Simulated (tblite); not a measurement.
# C4H10GeO3Si: the cost of one run

Programs: tblite 0.8.0 and PySCF 2.14.0, with density-fitted response routines of our own. Each step states its level of theory. These are calculated values for one molecule in the gas phase, unless marked as measured. Atoms are numbered from 0 throughout.

### Step 1. Starting geometry

19 atoms, charge 0, multiplicity 1; geometry from: force field or distance geometry start.

Bonds of the start (Å): O0–C1 1.25, C1–O2 1.35, O2–C3 1.42, C3–C4 1.52, C4–Si5 1.88, C4–C6 1.46, C6–O7 1.23, C6–Ge8 1.92, C1–H9 1.11, C3–H10 1.09, C3–H11 1.12, C4–H12 1.11, Si5–H13 1.47, Si5–H14 1.49, Si5–H15 1.45, Ge8–H16 1.54, Ge8–H17 1.56, Ge8–H18 1.55.

### Step 2. Optimising the geometry with GFN2-xTB

Job settings and geometry (Å):

```
{"job": {"kind": "relax", "xc": "GFN2-xTB", "basis": "xTB"}, "charge": 0, "multiplicity": 1}
O      3.050900    -0.702200     0.464100
C      2.330500    -1.619800     0.025900
O      1.215800    -1.500400    -0.723800
C      0.684400    -0.252600    -1.141300
C      0.325000     0.531200     0.106800
Si    -0.392600     2.208900    -0.335100
C     -0.495600    -0.196700     1.072300
O     -0.071800    -0.372400     2.214700
Ge    -2.217900    -0.883600     0.583600
H      2.647900    -2.644700     0.301300
H     -0.161900    -0.431300    -1.804100
H      1.451000     0.292500    -1.740000
H      1.274400     0.779400     0.619900
H      0.624000     2.961400    -1.081900
H     -0.589900     2.952900     0.935400
H     -1.619100     2.110100    -1.094300
H     -2.436600    -0.892700    -0.942700
H     -3.299800    -0.036900     1.315200
H     -2.328500    -2.294000     1.216600
```

The run is started by

```
OMP_NUM_THREADS=1 python probes_run.py task.json out
```

This one command runs all jobs of the session in turn.

**Question.** How long does this first job take on 1 thread of Arm Neoverse V1, shared host, and how much memory does it need?

About 1.5 s, with a peak of 0.18 GiB.
